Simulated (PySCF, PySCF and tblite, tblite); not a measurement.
# C₉H₁₀O: conformers and averaged spectra, part 3 of 4

PySCF and tblite. Atoms count from 0.

### 10 Couplings, conformer 1: B3LYP/6-31G*+pcJ-1

Job settings and geometry (Å):

```
{"job": {"xc": "B3LYP", "basis": {"default": "6-31G*", "H": "pcJ-1"}, "nuclei": ["H", "F", "P", "Si", "B"], "kind": "j"}, "charge": 0, "multiplicity": 1}
C      2.980485     1.398771    -0.007376
C      2.405914     0.216067    -0.113430
C      1.823780    -0.549849     1.040247
O      0.723990    -1.359448     0.680639
C     -0.449469    -0.764086     0.322194
C     -1.491636    -1.636130     0.003772
C     -2.724965    -1.143181    -0.366698
C     -2.942469     0.224892    -0.425047
C     -1.911456     1.089634    -0.110592
C     -0.667133     0.607231     0.261785
H      3.408786     1.901093    -0.857179
H      3.053537     1.911690     0.938354
H      2.335083    -0.289662    -1.066886
H      1.561774     0.123964     1.867247
H      2.568801    -1.267427     1.405583
H     -1.304352    -2.697309     0.055401
H     -3.522176    -1.829501    -0.611466
H     -3.907662     0.611049    -0.715529
H     -2.068289     2.157663    -0.155040
H      0.122309     1.305216     0.490544
```

What it wrote:

```text
coarse grid: 17064 points
cycle   1  E = -424.1509076371  dE =  1.643e+00  |g| = 6.542e-01  |ddm| = 4.302e+00
cycle   2  E = -424.1099979147  dE =  4.091e-02  |g| = 8.152e-01  |ddm| = 1.335e+00
cycle   3  E = -424.2474798838  dE = -1.375e-01  |g| = 1.346e-01  |ddm| = 7.710e-01
cycle   4  E = -424.2511450647  dE = -3.665e-03  |g| = 3.666e-02  |ddm| = 1.400e-01
cycle   5  E = -424.2514394199  dE = -2.944e-04  |g| = 1.162e-02  |ddm| = 4.162e-02
cycle   6  E = -424.2514700034  dE = -3.058e-05  |g| = 4.667e-03  |ddm| = 1.468e-02
cycle   7  E = -424.2514756509  dE = -5.648e-06  |g| = 1.182e-03  |ddm| = 5.139e-03
final grid: 165800 points
cycle   8  E = -424.1705807998  dE = -5.092e-05  |g| = 7.725e-03  |ddm| = 3.910e-02
cycle   9  E = -424.1705713539  dE =  9.446e-06  |g| = 1.016e-02  |ddm| = 1.565e-02
cycle  10  E = -424.1705955656  dE = -2.421e-05  |g| = 2.067e-03  |ddm| = 9.869e-03
cycle  11  E = -424.1705965519  dE = -9.863e-07  |g| = 2.635e-04  |ddm| = 2.314e-03
cycle  12  E = -424.1705965611  dE = -9.219e-09  |g| = 1.909e-04  |ddm| = 4.341e-04
cycle  13  E = -424.1705965708  dE = -9.678e-09  |g| = 2.810e-05  |ddm| = 1.924e-04
cycle  14  E = -424.1705965710  dE = -1.936e-10  |g| = 5.483e-06  |ddm| = 2.980e-05
converged SCF energy = -424.1705965710

Indirect spin-spin couplings (Hz)
  i      j    bonds     total        FC       PSO       DSO        SD
 10 H   11 H    2     -0.585     0.113     2.811    -3.509         -
 10 H   12 H    3     12.026    12.526     0.115    -0.615         -
 10 H   13 H    4     -1.860    -1.274     0.974    -1.560         -
 10 H   14 H    4     -4.211    -3.667     0.995    -1.540         -
 10 H   15 H    7     -0.246    -0.007     0.488    -0.727         -
 10 H   16 H    8     -0.206     0.007     0.408    -0.621         -
 10 H   17 H    9     -0.189    -0.018     0.336    -0.507         -
 11 H   12 H    3     17.315    18.906     1.636    -3.228         -
 11 H   13 H    4     -0.746    -1.214    -1.084     1.552         -
 11 H   14 H    4     -3.655    -3.472     0.351    -0.533         -
 11 H   15 H    7     -0.258    -0.001     0.530    -0.787         -
 11 H   16 H    8     -0.231     0.004     0.451    -0.686         -
 11 H   17 H    9     -0.197    -0.010     0.365    -0.552         -
 11 H   19 H    7      0.293    -0.112    -0.955     1.359         -
 12 H   13 H    3      8.534     9.400     1.754    -2.620         -
 12 H   14 H    3      2.364     2.594     0.804    -1.034         -
 12 H   16 H    7     -0.182     0.003     0.357    -0.541         -
 12 H   17 H    8     -0.190     0.017     0.392    -0.599         -
 12 H   18 H    7     -0.156    -0.017     0.323    -0.461         -
 12 H   19 H    6      0.480     0.376    -0.094     0.197         -
 13 H   14 H    2    -15.888   -15.603     1.559    -1.844         -
 13 H   15 H    5     -0.426    -0.092     0.755    -1.090         -
 13 H   16 H    6     -0.314     0.008     0.617    -0.939         -
 13 H   17 H    7     -0.402    -0.123     0.508    -0.787         -
 13 H   19 H    5      0.648    -0.222    -1.802     2.672         -
 14 H   15 H    5     -0.158     0.018     0.481    -0.657         -
 14 H   16 H    6     -0.242     0.056     0.639    -0.936         -
 14 H   17 H    7     -0.335    -0.001     0.682    -1.016         -
 14 H   18 H    6     -0.253     0.080     0.746    -1.079         -
 14 H   19 H    5     -0.435    -0.085     0.829    -1.179         -
 15 H   16 H    3      9.399     9.600     0.146    -0.348         -
 15 H   17 H    4      0.301     0.953     1.185    -1.838         -
 15 H   18 H    5     -0.205     0.454     1.195    -1.854         -
 15 H   19 H    4      2.109     2.776     1.243    -1.910         -
 16 H   17 H    3      8.242     8.458     0.227    -0.443         -
 16 H   18 H    4      0.807     1.467     1.216    -1.876         -
 16 H   19 H    5     -0.206     0.436     1.138    -1.781         -
 17 H   18 H    3      8.365     8.592     0.194    -0.421         -
 17 H   19 H    4      0.170     0.784     1.107    -1.722         -
 18 H   19 H    3      9.737     9.831    -0.075    -0.019         -
```

Wall time 56 s (1 thread of Intel Xeon Platinum 8488C, shared host); peak memory 1.1 GiB.

This run: HOMO -5.88 eV, LUMO -0.09 eV; dipole 1.29 D.

### 11 Couplings, conformer 2: B3LYP/6-31G*+pcJ-1

Job settings and geometry (Å):

```
{"job": {"xc": "B3LYP", "basis": {"default": "6-31G*", "H": "pcJ-1"}, "nuclei": ["H", "F", "P", "Si", "B"], "kind": "j"}, "charge": 0, "multiplicity": 1}
C      1.978620    -1.789655     0.156045
C      2.520586    -0.679035    -0.304476
C      2.128702     0.710721     0.114893
O      1.008977     0.786483     0.964954
C     -0.234017     0.564268     0.449665
C     -0.507843     0.221760    -0.869533
C     -1.819692     0.035312    -1.273650
C     -2.864710     0.182629    -0.381284
C     -2.592326     0.519111     0.935678
C     -1.290792     0.709116     1.349864
H      2.305180    -2.760060    -0.175026
H      1.183288    -1.771720     0.882405
H      3.322904    -0.703008    -1.030111
H      1.982767     1.340018    -0.776230
H      2.948019     1.148860     0.698341
H      0.288115     0.085096    -1.584719
H     -2.019669    -0.231312    -2.301322
H     -3.883368     0.034417    -0.705847
H     -3.399813     0.635004     1.643452
H     -1.060076     0.972672     2.370198
```

What it wrote:

```text
coarse grid: 17064 points
cycle   1  E = -424.1466472934  dE =  1.655e+00  |g| = 6.631e-01  |ddm| = 4.299e+00
cycle   2  E = -424.0917698172  dE =  5.488e-02  |g| = 8.561e-01  |ddm| = 1.397e+00
cycle   3  E = -424.2459771492  dE = -1.542e-01  |g| = 1.454e-01  |ddm| = 8.369e-01
cycle   4  E = -424.2503855299  dE = -4.408e-03  |g| = 4.019e-02  |ddm| = 1.508e-01
cycle   5  E = -424.2507375074  dE = -3.520e-04  |g| = 1.322e-02  |ddm| = 4.276e-02
cycle   6  E = -424.2507763976  dE = -3.889e-05  |g| = 5.170e-03  |ddm| = 1.582e-02
cycle   7  E = -424.2507833185  dE = -6.921e-06  |g| = 1.157e-03  |ddm| = 5.659e-03
final grid: 165800 points
cycle   8  E = -424.1702207781  dE = -5.111e-05  |g| = 7.233e-03  |ddm| = 3.611e-02
cycle   9  E = -424.1702154475  dE =  5.331e-06  |g| = 8.792e-03  |ddm| = 1.464e-02
cycle  10  E = -424.1702344600  dE = -1.901e-05  |g| = 1.545e-03  |ddm| = 8.326e-03
cycle  11  E = -424.1702349720  dE = -5.120e-07  |g| = 2.036e-04  |ddm| = 1.511e-03
cycle  12  E = -424.1702349804  dE = -8.443e-09  |g| = 5.549e-05  |ddm| = 2.258e-04
cycle  13  E = -424.1702349808  dE = -3.345e-10  |g| = 4.178e-05  |ddm| = 9.077e-05
cycle  14  E = -424.1702349812  dE = -4.760e-10  |g| = 3.705e-06  |ddm| = 4.230e-05
converged SCF energy = -424.1702349812

Indirect spin-spin couplings (Hz)
  i      j    bonds     total        FC       PSO       DSO        SD
 10 H   11 H    2     -0.707    -0.082     2.629    -3.255         -
 10 H   12 H    3     12.156    12.694     0.146    -0.684         -
 10 H   13 H    4     -2.806    -2.255     1.065    -1.616         -
 10 H   14 H    4     -4.232    -3.676     1.039    -1.594         -
 10 H   17 H    9     -0.215    -0.019     0.390    -0.586         -
 10 H   18 H    8     -0.222     0.005     0.454    -0.681         -
 10 H   19 H    7     -0.258    -0.007     0.529    -0.780         -
 11 H   12 H    3     17.142    18.721     1.584    -3.163         -
 11 H   13 H    4     -3.074    -2.569     0.964    -1.469         -
 11 H   14 H    4     -3.990    -3.615     0.648    -1.023         -
 11 H   15 H    7      0.196     0.071    -0.255     0.380         -
 11 H   17 H    9     -0.184    -0.014     0.272    -0.442         -
 12 H   13 H    3      3.610     3.459     0.186    -0.035         -
 12 H   14 H    3      2.521     2.594     0.557    -0.630         -
 12 H   15 H    6      0.249     0.034    -0.381     0.596         -
 12 H   17 H    8     -0.268    -0.011     0.508    -0.765         -
 12 H   18 H    7     -0.274     0.027     0.594    -0.895         -
 12 H   19 H    6     -0.324     0.022     0.733    -1.080         -
 13 H   14 H    2    -18.829   -18.586     1.585    -1.828         -
 13 H   15 H    5      0.532    -0.385    -1.900     2.817         -
 13 H   17 H    7     -0.351    -0.068     0.506    -0.789         -
 13 H   18 H    6     -0.362    -0.032     0.623    -0.953         -
 13 H   19 H    5     -0.389    -0.042     0.769    -1.117         -
 14 H   15 H    5     -0.424    -0.096     0.810    -1.139         -
 14 H   16 H    6     -0.218     0.113     0.736    -1.067         -
 14 H   17 H    7     -0.357    -0.020     0.680    -1.016         -
 14 H   18 H    6     -0.252     0.052     0.636    -0.941         -
 14 H   19 H    5     -0.162     0.026     0.473    -0.660         -
 15 H   16 H    3      9.700     9.800    -0.069    -0.032         -
 15 H   17 H    4      0.159     0.776     1.111    -1.728         -
 15 H   18 H    5     -0.203     0.442     1.143    -1.788         -
 15 H   19 H    4      2.093     2.763     1.248    -1.918         -
 16 H   17 H    3      8.373     8.597     0.193    -0.418         -
 16 H   18 H    4      0.803     1.462     1.215    -1.874         -
 16 H   19 H    5     -0.213     0.445     1.194    -1.851         -
 17 H   18 H    3      8.244     8.460     0.222    -0.438         -
 17 H   19 H    4      0.309     0.959     1.182    -1.831         -
 18 H   19 H    3      9.395     9.592     0.140    -0.336         -
```

It took 55 s on 1 thread of Intel Xeon Platinum 8488C, shared host; peak memory 1.1 GiB.

Key values: HOMO -5.88 eV, LUMO 0.16 eV; dipole 1.29 D.

### 12 Couplings, conformer 3: B3LYP/6-31G*+pcJ-1

Job settings and geometry (Å):

```
{"job": {"xc": "B3LYP", "basis": {"default": "6-31G*", "H": "pcJ-1"}, "nuclei": ["H", "F", "P", "Si", "B"], "kind": "j"}, "charge": 0, "multiplicity": 1}
C      4.036481     0.430699     0.493087
C      2.997164    -0.262466     0.071035
C      1.592763    -0.050665     0.546435
O      0.740367    -0.089674    -0.581038
C     -0.599045     0.068632    -0.399819
C     -1.223398     0.264512     0.826832
C     -2.600120     0.413982     0.882261
C     -3.364765     0.370653    -0.267668
C     -2.742748     0.174399    -1.491519
C     -1.374030     0.024603    -1.560434
H      5.032417     0.233161     0.136585
H      3.936835     1.219535     1.220871
H      3.103525    -1.046079    -0.665249
H      1.504022     0.911440     1.068999
H      1.321823    -0.857659     1.247356
H     -0.653793     0.303340     1.742487
H     -3.073610     0.566247     1.841375
H     -4.436340     0.488783    -0.213676
H     -3.329696     0.138384    -2.397452
H     -0.873001    -0.128036    -2.503504
```

What it wrote:

```text
coarse grid: 17064 points
cycle   1  E = -424.1500462327  dE =  1.643e+00  |g| = 6.593e-01  |ddm| = 4.299e+00
cycle   2  E = -424.0995836531  dE =  5.046e-02  |g| = 8.453e-01  |ddm| = 1.405e+00
cycle   3  E = -424.2484285542  dE = -1.488e-01  |g| = 1.373e-01  |ddm| = 8.358e-01
cycle   4  E = -424.2522237468  dE = -3.795e-03  |g| = 3.690e-02  |ddm| = 1.410e-01
cycle   5  E = -424.2525069858  dE = -2.832e-04  |g| = 1.311e-02  |ddm| = 4.185e-02
cycle   6  E = -424.2525486689  dE = -4.168e-05  |g| = 4.604e-03  |ddm| = 1.689e-02
cycle   7  E = -424.2525542380  dE = -5.569e-06  |g| = 1.367e-03  |ddm| = 5.393e-03
final grid: 165800 points
cycle   8  E = -424.1718054518  dE = -5.756e-05  |g| = 7.573e-03  |ddm| = 4.349e-02
cycle   9  E = -424.1717984500  dE =  7.002e-06  |g| = 9.493e-03  |ddm| = 1.523e-02
cycle  10  E = -424.1718202705  dE = -2.182e-05  |g| = 1.685e-03  |ddm| = 8.662e-03
cycle  11  E = -424.1718208940  dE = -6.235e-07  |g| = 1.778e-04  |ddm| = 1.555e-03
cycle  12  E = -424.1718208999  dE = -5.856e-09  |g| = 7.313e-05  |ddm| = 1.980e-04
cycle  13  E = -424.1718209008  dE = -9.774e-10  |g| = 4.158e-05  |ddm| = 1.055e-04
cycle  14  E = -424.1718209013  dE = -4.442e-10  |g| = 6.085e-06  |ddm| = 4.086e-05
converged SCF energy = -424.1718209013

Indirect spin-spin couplings (Hz)
  i      j    bonds     total        FC       PSO       DSO        SD
 10 H   11 H    2     -0.460     0.268     2.854    -3.582         -
 10 H   12 H    3     11.682    12.211     0.191    -0.720         -
 10 H   13 H    4     -1.361    -0.755     0.979    -1.585         -
 10 H   14 H    4     -3.459    -2.914     0.982    -1.527         -
 10 H   15 H    7     -0.241    -0.044     0.410    -0.606         -
 10 H   16 H    8     -0.179     0.003     0.373    -0.556         -
 10 H   17 H    9     -0.192    -0.003     0.368    -0.557         -
 10 H   18 H    8     -0.164     0.007     0.339    -0.510         -
 11 H   12 H    3     16.845    18.468     1.694    -3.317         -
 11 H   13 H    4     -0.476    -0.964    -1.159     1.647         -
 11 H   14 H    4     -3.205    -2.963     0.457    -0.699         -
 11 H   17 H    9     -0.164    -0.005     0.302    -0.460         -
 11 H   18 H    8     -0.176    -0.001     0.339    -0.514         -
 11 H   19 H    7     -0.174    -0.010     0.336    -0.501         -
 12 H   13 H    3      9.058     9.990     1.811    -2.743         -
 12 H   14 H    3      2.767     2.923     0.643    -0.799         -
 12 H   16 H    7     -0.229    -0.009     0.493    -0.713         -
 12 H   17 H    8     -0.200     0.015     0.440    -0.656         -
 13 H   14 H    2    -11.487   -11.277     1.497    -1.707         -
 13 H   15 H    5      0.568    -0.249    -1.630     2.448         -
 13 H   17 H    7     -0.380    -0.110     0.499    -0.768         -
 13 H   18 H    6     -0.324    -0.009     0.611    -0.927         -
 13 H   19 H    5     -0.403    -0.072     0.750    -1.081         -
 14 H   15 H    5      0.405    -0.399    -1.594     2.398         -
 14 H   17 H    7     -0.404    -0.132     0.510    -0.782         -
 14 H   18 H    6     -0.328    -0.012     0.622    -0.937         -
 14 H   19 H    5     -0.411    -0.086     0.767    -1.092         -
 15 H   16 H    3      9.553     9.684     0.002    -0.133         -
 15 H   18 H    5     -0.230     0.426     1.167    -1.823         -
 15 H   19 H    4      2.066     2.747     1.273    -1.954         -
 16 H   17 H    3      8.410     8.641     0.206    -0.437         -
 16 H   18 H    4      0.796     1.458     1.225    -1.887         -
 16 H   19 H    5     -0.201     0.459     1.200    -1.860         -
 17 H   18 H    3      8.227     8.441     0.234    -0.449         -
 17 H   19 H    4      0.312     0.965     1.188    -1.841         -
 18 H   19 H    3      9.416     9.620     0.149    -0.352         -
```

Wall time 66 s (1 thread of Intel Xeon Platinum 8488C, shared host); peak memory 1.2 GiB.

Key values: HOMO -5.92 eV, LUMO 0.05 eV; dipole 1.15 D.

### 13 Couplings, conformer 4: B3LYP/6-31G*+pcJ-1

Job settings and geometry (Å):

```
{"job": {"xc": "B3LYP", "basis": {"default": "6-31G*", "H": "pcJ-1"}, "nuclei": ["H", "F", "P", "Si", "B"], "kind": "j"}, "charge": 0, "multiplicity": 1}
C      3.642622    -0.256793     0.632339
C      2.349826    -0.211098     0.375507
C      1.760704     0.415017    -0.856543
O      0.601852     1.176199    -0.586048
C     -0.573895     0.546293    -0.305934
C     -1.634481     1.389932     0.030765
C     -2.878155     0.870099     0.320016
C     -3.090513    -0.499463     0.278755
C     -2.044094    -1.336978    -0.057032
C     -0.788914    -0.827046    -0.347928
H      4.028735    -0.722444     1.522541
H      4.370423     0.162227    -0.043062
H      1.631174    -0.626631     1.068952
H      1.545868    -0.358173    -1.610078
H      2.467438     1.126061    -1.293363
H     -1.451036     2.452638     0.056075
H     -3.687617     1.536142     0.579984
H     -4.063123    -0.907646     0.507650
H     -2.197073    -2.405930    -0.093752
H      0.005111    -1.511728    -0.603545
```

What it wrote:

```text
coarse grid: 17064 points
cycle   1  E = -424.1477827723  dE =  1.644e+00  |g| = 6.608e-01  |ddm| = 4.301e+00
cycle   2  E = -424.0995421127  dE =  4.824e-02  |g| = 8.401e-01  |ddm| = 1.363e+00
cycle   3  E = -424.2457683701  dE = -1.462e-01  |g| = 1.427e-01  |ddm| = 8.055e-01
cycle   4  E = -424.2499952345  dE = -4.227e-03  |g| = 3.694e-02  |ddm| = 1.490e-01
cycle   5  E = -424.2502899448  dE = -2.947e-04  |g| = 1.289e-02  |ddm| = 4.244e-02
cycle   6  E = -424.2503287724  dE = -3.883e-05  |g| = 4.820e-03  |ddm| = 1.596e-02
cycle   7  E = -424.2503348426  dE = -6.070e-06  |g| = 1.229e-03  |ddm| = 5.338e-03
final grid: 165800 points
cycle   8  E = -424.1694285743  dE = -5.084e-05  |g| = 7.762e-03  |ddm| = 3.737e-02
cycle   9  E = -424.1694194701  dE =  9.104e-06  |g| = 1.017e-02  |ddm| = 1.563e-02
cycle  10  E = -424.1694435720  dE = -2.410e-05  |g| = 2.018e-03  |ddm| = 9.709e-03
cycle  11  E = -424.1694444815  dE = -9.095e-07  |g| = 2.554e-04  |ddm| = 2.183e-03
cycle  12  E = -424.1694444891  dE = -7.614e-09  |g| = 1.898e-04  |ddm| = 4.257e-04
cycle  13  E = -424.1694444989  dE = -9.815e-09  |g| = 2.916e-05  |ddm| = 1.967e-04
cycle  14  E = -424.1694444991  dE = -2.012e-10  |g| = 6.692e-06  |ddm| = 2.919e-05
converged SCF energy = -424.1694444991

Indirect spin-spin couplings (Hz)
  i      j    bonds     total        FC       PSO       DSO        SD
 10 H   11 H    2     -0.304     0.420     2.846    -3.570         -
 10 H   12 H    3     11.953    12.443     0.071    -0.561         -
 10 H   13 H    4     -3.427    -2.886     0.970    -1.512         -
 10 H   14 H    4     -1.793    -1.181     1.006    -1.618         -
 10 H   15 H    7     -0.201    -0.014     0.378    -0.564         -
 10 H   16 H    8     -0.175     0.009     0.352    -0.536         -
 10 H   17 H    9     -0.185    -0.016     0.320    -0.489         -
 11 H   12 H    3     16.951    18.544     1.623    -3.217         -
 11 H   13 H    4     -3.093    -2.911     0.340    -0.521         -
 11 H   14 H    4     -0.811    -1.264    -1.061     1.514         -
 11 H   15 H    7     -0.182    -0.015     0.343    -0.509         -
 11 H   16 H    8     -0.207     0.002     0.405    -0.614         -
 11 H   17 H    9     -0.227    -0.009     0.418    -0.637         -
 11 H   18 H    8     -0.190     0.002     0.386    -0.577         -
 12 H   13 H    3      2.012     2.212     0.719    -0.920         -
 12 H   14 H    3      9.118    10.012     1.762    -2.657         -
 12 H   16 H    7     -0.189     0.006     0.351    -0.545         -
 12 H   19 H    6      1.071     0.282    -1.453     2.242         -
 13 H   14 H    2    -15.884   -15.614     1.543    -1.813         -
 13 H   15 H    5     -0.450    -0.093     0.839    -1.196         -
 13 H   16 H    6     -0.329     0.001     0.649    -0.978         -
 13 H   17 H    7     -0.381    -0.103     0.517    -0.795         -
 13 H   19 H    5      0.384    -0.632    -2.152     3.168         -
 14 H   16 H    6     -0.241     0.057     0.628    -0.926         -
 14 H   17 H    7     -0.330    -0.001     0.666    -0.996         -
 14 H   18 H    6     -0.207     0.113     0.711    -1.031         -
 14 H   19 H    5     -0.473    -0.171     0.748    -1.049         -
 15 H   16 H    3      9.412     9.613     0.147    -0.348         -
 15 H   17 H    4      0.317     0.969     1.187    -1.839         -
 15 H   18 H    5     -0.207     0.450     1.200    -1.858         -
 15 H   19 H    4      2.093     2.763     1.266    -1.936         -
 16 H   17 H    3      8.231     8.446     0.232    -0.447         -
 16 H   18 H    4      0.808     1.467     1.222    -1.882         -
 16 H   19 H    5     -0.205     0.442     1.157    -1.803         -
 17 H   18 H    3      8.396     8.623     0.201    -0.428         -
 18 H   19 H    3      9.648     9.756    -0.047    -0.062         -
```

Run time: 54 s. Hardware: 1 thread of Intel Xeon Platinum 8488C, shared host; peak memory 1.1 GiB.

Key values: HOMO -5.91 eV, LUMO 0.01 eV; dipole 1.15 D.

(Part 3 of 4 ends here.)
